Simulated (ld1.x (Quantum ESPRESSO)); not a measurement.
# A PAW potential for Cm, from input to tests

Task: generate the file, and judge it by its errors in other configurations, its logarithmic derivatives, its ghosts and its cutoff.

Method: ld1.x (Quantum ESPRESSO) 7.5, PBEsol, scalar-relativistic.

15 further runs of the same task are left out: 9 that didn't finish, 6 set aside as unsound or not needed.

## Step 1: The atom and the settings

The settings as typed:

```
element                 : curium (Cm, Z = 96)
type                    : PAW
frozen core             : [Xe] 4f14 5d10
valence charge          : 18
reference configuration : 5f7 6s2 6p6 6d1 7s2 7p0
partial waves           : 6s (bound): rcut 1.75, rcutus 1.95 bohr; 7s (bound): rcut 1.75, rcutus 1.95 bohr; 6p (bound): rcut 2.20, rcutus 2.70 bohr; 7p (bound, empty): rcut 2.20, rcutus 2.70 bohr; 6d (bound): rcut 3.40, rcutus 4.00 bohr; 6d channel at 1.75 Ry: rcut 3.40, rcutus 4.00 bohr; 5f (bound): rcut 1.05, rcutus 1.40 bohr; 5f channel at 2.95 Ry: rcut 1.05, rcutus 1.40 bohr
local potential         : all-electron potential smoothed inside 1.10 bohr (lloc = -1)
core correction         : Bessel-smoothed model core inside 1.20 bohr
augmentation charge     : BESSEL, radius 1.00 bohr
```

The nodes and maxima of the atom's own shells, from an earlier all-electron run, set the scale for the radii.

All-electron outer shells of the reference configuration (PBEsol, scalar-relativistic, ld1.x):

```csv
shell,level (eV),outermost node (bohr),outermost maximum (bohr)
5p,-247.39,0.38,0.65
5d,-120.98,0.40,0.73
6s,-56.11,0.72,1.23
6p,-25.98,0.82,1.49
5f,-6.81,0.40,0.91
7s,-4.56,1.60,3.23
6d,-2.03,0.98,2.25
7p,-1.08,2.06,4.76
```

## Step 2: Generating the potential

Contents of Cm.in:

```
 &input
   title='Cm', zed=96., rel=1, dft='PBESOL', iswitch=3,
   config='[Rn] 5f7 6d1 7s2 7p0',
   nld=4, rlderiv=4.35, eminld=-6.0, emaxld=5.0, deld=0.02
 /
 &inputp
   pseudotype=3, lpaw=.true., tm=.true., lloc=-1, rcloc=1.10,
   nlcc=.true., new_core_ps=.true., rcore=1.20,
   which_augfun='BESSEL', rmatch_augfun=1.00,
   file_pseudopw='Cm.UPF', file_wfcaegen='ae.wfc', file_wfcncgen='nc.wfc', file_beta='beta', file_chi='chi', file_wfcusgen='us.wfc'
 /
8
6S  1  0   2.00   0.00  1.75  1.95  0.0
7S  2  0   2.00   0.00  1.75  1.95  0.0
6P  2  1   6.00   0.00  2.20  2.70  0.0
7P  3  1   0.00   0.00  2.20  2.70  0.0
6D  3  2   1.00   0.00  3.40  4.00  0.0
6D  3  2   0.00   1.75  3.40  4.00  0.0
5F  4  3   7.00   0.00  1.05  1.40  0.0
5F  4  3   0.00   2.95  1.05  1.40  0.0
 &test
   configts(1)='5f7 6s2 6p6 6d1 7s2 7p0'
 /
```

Command:

```sh
$ ld1.x < Cm.in > Cm.out
```

What the program wrote to Cm.out (without the banner and most projector matrices):

```text
     Program LD1 v.7.5
     --------------------------- All-electron run ----------------------------

     Cm
     scalar relativistic calculation

     atomic number is 96.00
     dft =PBESOL   lsd =0 sic =0 latt =0  beta=0.20 tr2=1.0E-14
     Exchange-correlation= PBESOL
                           (   1   4  10   8   0   0   0)
     mesh =1295 r(mesh) = 100.54967 a.u. xmin = -7.00 dx = 0.01250
     1 Ry =  13.60569312 eV, c = 137.03599908

     n l     nl                  e(Ry)          e(Ha)          e(eV)
     1 0     1S 1( 2.00)     -9477.2735     -4738.6367   -128944.8743
     2 0     2S 1( 2.00)     -1801.6485      -900.8243    -24512.6771
     2 1     2P 1( 6.00)     -1471.5662      -735.7831    -20021.6783
     3 0     3S 1( 2.00)      -461.2860      -230.6430     -6276.1163
     3 1     3P 1( 6.00)      -370.6799      -185.3400     -5043.3570
     4 0     4S 1( 2.00)      -120.6383       -60.3191     -1641.3671
     4 1     4P 1( 6.00)       -91.1219       -45.5609     -1239.7766
     3 2     3D 1(10.00)      -297.6496      -148.8248     -4049.7289
     5 0     5S 1( 2.00)       -27.5107       -13.7554      -374.3027
     5 1     5P 1( 6.00)       -18.1828        -9.0914      -247.3902
     4 2     4D 1(10.00)       -63.3572       -31.6786      -862.0183
     6 0     6S 1( 2.00)        -4.1240        -2.0620       -56.1099
     5 2     5D 1(10.00)        -8.8917        -4.4459      -120.9781
     4 3     4F 1(14.00)       -34.5700       -17.2850      -470.3491
     6 1     6P 1( 6.00)        -1.9092        -0.9546       -25.9759
     5 3     5F 1( 7.00)        -0.5004        -0.2502        -6.8079
     6 2     6D 1( 1.00)        -0.1493        -0.0747        -2.0316
     7 0     7S 1( 2.00)        -0.3350        -0.1675        -4.5577
     7 1     7P 1( 0.00)        -0.0795        -0.0398        -1.0823

     final scf error:  5.2E-15 reached in  29 iterations

     Etot =  -62436.475994 Ry,  -31218.237997 Ha, -849491.532059 eV

     Ekin =   75004.784873 Ry,   37502.392436 Ha, 1020492.085738 eV
     Encl = -159498.753442 Ry,  -79749.376721 Ha,-2170091.092827 eV
     Eh   =   23062.797277 Ry,   11531.398639 Ha,  313785.342315 eV
     Exc  =   -1005.304703 Ry,    -502.652352 Ha,  -13677.867284 eV

     normalization and overlap integrals

     s(1S/1S) =  1.000000  <r> =   0.0128  <r2> =    0.0002  r(max) =   0.0075
     s(2S/2S) =  1.000000  <r> =   0.0536  <r2> =    0.0034  r(max) =   0.0450
     s(2P/2P) =  1.000000  <r> =   0.0507  <r2> =    0.0031  r(max) =   0.0392
     s(3S/3S) =  1.000000  <r> =   0.1386  <r2> =    0.0220  r(max) =   0.1285
     s(3P/3P) =  1.000000  <r> =   0.1439  <r2> =    0.0241  r(max) =   0.1318
     s(4S/4S) =  1.000000  <r> =   0.2987  <r2> =    0.1006  r(max) =   0.2860
     s(4P/4P) =  1.000000  <r> =   0.3239  <r2> =    0.1190  r(max) =   0.3082
     s(3D/3D) =  1.000000  <r> =   0.1312  <r2> =    0.0201  r(max) =   0.1079
     s(5S/5S) =  1.000000  <r> =   0.6126  <r2> =    0.4194  r(max) =   0.5831
     s(5P/5P) =  1.000000  <r> =   0.6923  <r2> =    0.5377  r(max) =   0.6526
     s(4D/4D) =  1.000000  <r> =   0.3352  <r2> =    0.1291  r(max) =   0.3082
     s(6S/6S) =  1.000000  <r> =   1.3429  <r2> =    2.0150  r(max) =   1.2345
     s(5D/5D) =  1.000000  <r> =   0.8044  <r2> =    0.7346  r(max) =   0.7303
     s(4F/4F) =  1.000000  <r> =   0.3275  <r2> =    0.1250  r(max) =   0.2653
     s(6P/6P) =  1.000000  <r> =   1.6820  <r2> =    3.1907  r(max) =   1.4891
     s(5F/5F) =  1.000000  <r> =   1.2311  <r2> =    1.8773  r(max) =   0.9145
     s(6D/6D) =  1.000000  <r> =   3.1857  <r2> =   12.4097  r(max) =   2.2494
     s(7S/7S) =  1.000000  <r> =   3.8077  <r2> =   16.4312  r(max) =   3.2322
     s(7P/7P) =  1.000000  <r> =   5.9176  <r2> =   40.5997  r(max) =   4.7619

     ------------------------ End of All-electron run ------------------------

     --------------------- Generating PAW atomic setup --------------------

      Generating local potential from pseudized AE potential:
      Matching radius rcloc =   1.1000

      Local pseudo, rcloc= 1.089 Estimated cut-off energy=    21.09 Ry

      Computing core charge for nlcc:

       r > 1.20 : true rho core
      Core charge pseudized with two Bessel functions
      Integrated core pseudo-charge :  20.96
      Wfc-us  6S rcutus= 1.936  Estimated cut-off energy=    14.46 Ry
      Wfc-us  7S rcutus= 1.936  Estimated cut-off energy=    27.91 Ry
      Wfc-us  6P rcutus= 2.680  Estimated cut-off energy=    12.00 Ry
      Wfc-us  7P rcutus= 2.680  Estimated cut-off energy=    22.12 Ry
      Wfc-us  6D rcutus= 3.997  Estimated cut-off energy=     7.27 Ry
      Wfc-us  6D rcutus= 3.997  Estimated cut-off energy=     7.70 Ry
      Wfc-us  5F rcutus= 1.399  Estimated cut-off energy=    80.53 Ry
      Wfc-us  5F rcutus= 1.399  Estimated cut-off energy=   118.97 Ry

     Required augmentation: BESSEL   radius:    1.000000
     Suggested rho cutoff for augmentation: 151.34 Ry

     Estimated PAW energy =-1166.447988 Ryd

     The PAW screened D coefficients
    33.79874    12.28478     0.00000     0.00000     0.00000     0.00000
     0.00000     0.00000
    12.28478     4.53375     0.00000     0.00000     0.00000     0.00000
     0.00000     0.00000
     0.00000     0.00000     2.79313     2.40800     0.00000     0.00000
     0.00000     0.00000
     0.00000     0.00000     2.40800     1.53883     0.00000     0.00000
     0.00000     0.00000
     0.00000     0.00000     0.00000     0.00000    -0.00090     0.05319
     0.00000     0.00000
     0.00000     0.00000     0.00000     0.00000     0.05319     0.25113
     0.00000     0.00000
     0.00000     0.00000     0.00000     0.00000     0.00000     0.00000
    -0.61162    -0.12946
     0.00000     0.00000     0.00000     0.00000     0.00000     0.00000
    -0.12946    -0.08857

     The PAW descreened D coefficients (US)
   -11.92446    -3.60955     0.00000     0.00000     0.00000     0.00000
     0.00000     0.00000
    -3.60955    -1.19848     0.00000     0.00000     0.00000     0.00000
     0.00000     0.00000
     0.00000     0.00000     6.25170    -5.16331     0.00000     0.00000
     0.00000     0.00000
     0.00000     0.00000    -5.16331    -4.26823     0.00000     0.00000
     0.00000     0.00000
     0.00000     0.00000     0.00000     0.00000    12.32329    10.55623
     0.00000     0.00000
     0.00000     0.00000     0.00000     0.00000    10.55623     4.25038
     0.00000     0.00000
     0.00000     0.00000     0.00000     0.00000     0.00000     0.00000
     8.56972     5.49026
     0.00000     0.00000     0.00000     0.00000     0.00000     0.00000
     5.49026     3.23258

     ------------------- End of pseudopotential generation -------------------

     [... the all-electron block is printed once more ...]


     Computing logarithmic derivative in   4.33587
     Computing logarithmic derivative in   4.33587
     Computing the partial wave expansion
     R is outside the sphere for l=    0 j= 0.00
     R is outside the sphere for l=    0 j= 0.00
     R is outside the sphere for l=    1 j= 0.00
     R is outside the sphere for l=    1 j= 0.00
     R is outside the sphere for l=    2 j= 0.00
     R is outside the sphere for l=    2 j= 0.00
     R is outside the sphere for l=    3 j= 0.00
     R is outside the sphere for l=    3 j= 0.00

     ---------------------- Testing the pseudopotential ----------------------

     Cm
     scalar relativistic calculation

     atomic number is 96.00   valence charge is 18.00
     dft = SLA  PW   PSX  PSC   lsd =0 sic =0 latt =0  beta=0.20 tr2=1.0E-14
     mesh =1295 r(mesh) = 100.54967 xmin = -7.00 dx = 0.01250

     n l     nl             e AE (Ry)        e PS (Ry)    De AE-PS (Ry)
     4 3     5F   1( 7.00)       -0.50037       -0.50034       -0.00003
     1 0     6S   1( 2.00)       -4.12400       -4.12396       -0.00004
     2 1     6P   1( 6.00)       -1.90919       -1.90917       -0.00002
     3 2     6D   1( 1.00)       -0.14932       -0.14930       -0.00002
     2 0     7S   1( 2.00)       -0.33498       -0.33498       -0.00001
     3 1     7P   1( 0.00)       -0.07955       -0.07955       -0.00000

     eps = 8.7E-15  iter = 12

     Etot =  -62436.475994 Ry,  -31218.237997 Ha, -849491.532059 eV
     Etotps = -1166.447970 Ry,    -583.223985 Ha,  -15870.333124 eV

     Ekin =     392.262753 Ry,     196.131376 Ha,    5337.006635 eV
     Encl =    -727.126120 Ry,    -363.563060 Ha,   -9893.054845 eV
     Ehrt =     173.720150 Ry,      86.860075 Ha,    2363.583048 eV
     Ecxc =   -1005.304753 Ry,    -502.652376 Ha,  -13677.867962 eV
     (Ecc =     -55.588685 Ry,     -27.794343 Ha,    -756.322596 eV)

     ---------------------- End of pseudopotential test ----------------------
```

Wall time 2.8 s (1 thread of Intel Xeon Platinum 8488C, shared host). (Generation and the later configuration tests together.)

All-electron and pseudo partial waves u(r) = r·R(r), from the program's wave files:

```
r (bohr)    7s AE    7s PS    6d AE   6d PS
   0.200  -0.1038  -0.1980   0.1233  0.0008
   0.400   0.1160  -0.3566  -0.0249  0.0065
   0.600   0.1156  -0.4474  -0.2516  0.0212
   0.800  -0.1261  -0.4598  -0.1781  0.0477
   1.000  -0.2661  -0.4011   0.0227  0.0871
   1.200  -0.2546  -0.2904   0.2225  0.1384
   1.400  -0.1475  -0.1502   0.3777  0.1992
   1.600  -0.0019  -0.0001   0.4837  0.2653
   1.800   0.1455   0.1457   0.5485  0.3319
   2.000   0.2759   0.2759   0.5824  0.3938
   2.200   0.3820   0.3820   0.5943  0.4465
   2.400   0.4629   0.4629   0.5914  0.4866
   2.600   0.5205   0.5205   0.5788  0.5122
   2.800   0.5582   0.5582   0.5602  0.5230
   3.000   0.5793   0.5793   0.5379  0.5206
   3.200   0.5870   0.5870   0.5135  0.5074
   3.400   0.5841   0.5841   0.4880  0.4868
   3.600   0.5728   0.5728   0.4621  0.4622
   3.800   0.5552   0.5552   0.4361  0.4362
   4.000   0.5329   0.5329   0.4105  0.4105
   4.200   0.5072   0.5072   0.3855  0.3855
   4.400   0.4793   0.4793   0.3611  0.3611
   4.600   0.4501   0.4501   0.3376  0.3376
   4.800   0.4203   0.4203   0.3149  0.3149
   5.000   0.3906   0.3906   0.2933  0.2933
   5.200   0.3615   0.3615   0.2728  0.2728
```

## Step 3: Configuration tests

Contents of Cm.test.in:

```
 &input
   title='Cm', zed=96., rel=1, dft='PBESOL', iswitch=2,
   config='[Rn] 5f7 6d1 7s2 7p0'
 /
 &test
   file_pseudo='Cm.UPF', nconf=8,
   configts(1)='5f7 6s2 6p6 6d1 7s2 7p0',
   configts(2)='5f7 6s2 6p6 6d1 7s1 7p0',
   configts(3)='5f7 6s2 6p6 6d1 7s0 7p0',
   configts(4)='5f7 6s2 6p6 6d0 7s0 7p0',
   configts(5)='5f7 6s2 6p6 6d2 7s1 7p0',
   configts(6)='5f8 6s2 6p6 6d1 7s0 7p0',
   configts(7)='5f8 6s2 6p6 6d0 7s1 7p0',
   configts(8)='5f7 6s2 6p6 6d0 7s2 7p0'
 /
```

Command:

```sh
$ ld1.x < Cm.test.in > Cm.test.out
```

Cm.test.out, the pseudopotential blocks:

```text
     ---------------------- Testing the pseudopotential ----------------------

     Cm
     scalar relativistic calculation

     atomic number is 96.00   valence charge is 18.00
     dft =SLA  PW   PSX  PSC   lsd =0 sic =0 latt =0  beta=0.20 tr2=1.0E-14
     mesh =1295 r(mesh) = 100.54967 xmin = -7.00 dx = 0.01250

     n l     nl             e AE (Ry)        e PS (Ry)    De AE-PS (Ry)
     4 3     5F   1( 7.00)       -0.50037       -0.50034       -0.00003
     1 0     6S   1( 2.00)       -4.12400       -4.12396       -0.00004
     2 1     6P   1( 6.00)       -1.90919       -1.90917       -0.00002
     3 2     6D   1( 1.00)       -0.14932       -0.14930       -0.00002
     2 0     7S   1( 2.00)       -0.33498       -0.33498       -0.00001
     3 1     7P   1( 0.00)       -0.07955       -0.07955       -0.00000

     eps = 2.9E-15  iter = 17

     Etot =  -62436.475994 Ry,  -31218.237997 Ha, -849491.532050 eV
     Etotps = -1166.447967 Ry,    -583.223983 Ha,  -15870.333081 eV

     Ekin =     392.262754 Ry,     196.131377 Ha,    5337.006650 eV
     Encl =    -727.126117 Ry,    -363.563059 Ha,   -9893.054815 eV
     Ehrt =     173.720150 Ry,      86.860075 Ha,    2363.583045 eV
     Ecxc =   -1005.304753 Ry,    -502.652376 Ha,  -13677.867961 eV
     (Ecc =     -55.588685 Ry,     -27.794343 Ha,    -756.322596 eV)

     ---------------------- End of pseudopotential test ----------------------
```

7 tests gave no usable energy difference (5f7 6s2 6p6 6d1 7s1 7p0; 5f7 6s2 6p6 6d1 7s0 7p0; 5f7 6s2 6p6 6d0 7s0 7p0; 5f7 6s2 6p6 6d2 7s1 7p0; others); the test run stopped with "negative rho".

## Step 4: Does it scatter like the atom?

Taken from the files of the generation run. The phase is arctan(r·u′/u) with u = r·R, unwrapped, with energies in Ry. A pole is an energy at which the radial function vanishes at the test radius. The pseudo phase is shifted by a multiple of π to meet the all-electron one at the reference energy. Levels narrower than the energy grid can be missing from the poles. Left out: s, p, where the overlap operator is not positive , so their phases aren't trusted. The last column is the largest difference on the grid between −1 and +1 Ry.

```tsv
channel	radius (bohr)	reference (Ry)	poles AE	poles PS	window around the reference with phases within 0.05 rad (Ry)	largest difference near zero (rad)
d	4.34	-0.15	0.04, 2.36	-1.87, 0.04, 2.35	-1.8 to 3.4	0.009
f	4.34	-0.50	-0.49, 1.66, 4.52	-0.49, 1.66, 4.51	the whole range	0.000
```

Phases (rad) along the scan:

```
E (Ry)    d AE    d PS    f AE    f PS
 -6.00   1.476   4.618   1.479   1.479
 -5.48   1.472   4.613   1.475   1.475
 -4.96   1.466   4.608   1.470   1.470
 -4.44   1.460   4.602   1.465   1.465
 -3.92   1.453   4.595   1.458   1.458
 -3.40   1.444   4.585   1.451   1.451
 -2.88   1.433   4.574   1.441   1.441
 -2.36   1.418   4.558   1.429   1.429
 -1.84   1.396   1.412   1.413   1.413
 -1.32   1.361   1.361   1.390   1.390
 -0.80   1.284   1.284   1.350   1.350
 -0.28   0.599   0.597  -1.840  -1.840
  0.24  -1.724  -1.726  -2.035  -2.035
  0.76  -2.176  -2.186  -3.537  -3.537
  1.28  -4.235  -4.238  -4.571  -4.571
  1.80  -4.600  -4.600  -4.749  -4.749
  2.32  -4.707  -4.708  -4.901  -4.901
  2.84  -4.780  -4.787  -5.743  -5.741
  3.36  -4.880  -4.918  -7.602  -7.602
  3.88  -5.259  -6.141  -7.774  -7.774
  4.40  -7.426  -7.653  -7.842  -7.842
  4.92  -7.716  -7.784  -7.893  -7.894
```

## Step 5: Cutoff and ghost test in a Bessel basis

This step uses the generator's waves and projectors in a separate script. Basis: spherical Bessel functions vanishing at 20 bohr, q² up to the cutoff; potential fixed at the reference.

No cutoffs are read. The overlap operator is not positive in s, p (lowest eigenvalue -0.440), so the test is not defined there. Ghost test: ghost state, bound below the all-electron valence or empty levels of the same l: d at -25.4 eV (s, p not tested).

## Step 6: Results

```
                                                quantity                        value
                                                 cutoffs               not determined
                                            bound ghosts               d at -25.38 eV
                                     configuration tests  no usable energy difference
largest phase difference near zero energy, channels read                    0.009 rad
         lowest eigenvalue of the overlap (Bessel basis)                   -0.440 (p)
```

It has a bound ghost (d), a state that the atom doesn't have, and that rules the file out. The overlap operator is not positive definite in s, p, so a plane-wave run would break down once the basis is large enough. The test run broke off, so later configurations gave nothing; no test gave an energy difference. No cutoffs are read. Near zero energy the phases of the channels with partial waves that could be evaluated agree within 0.009 rad.
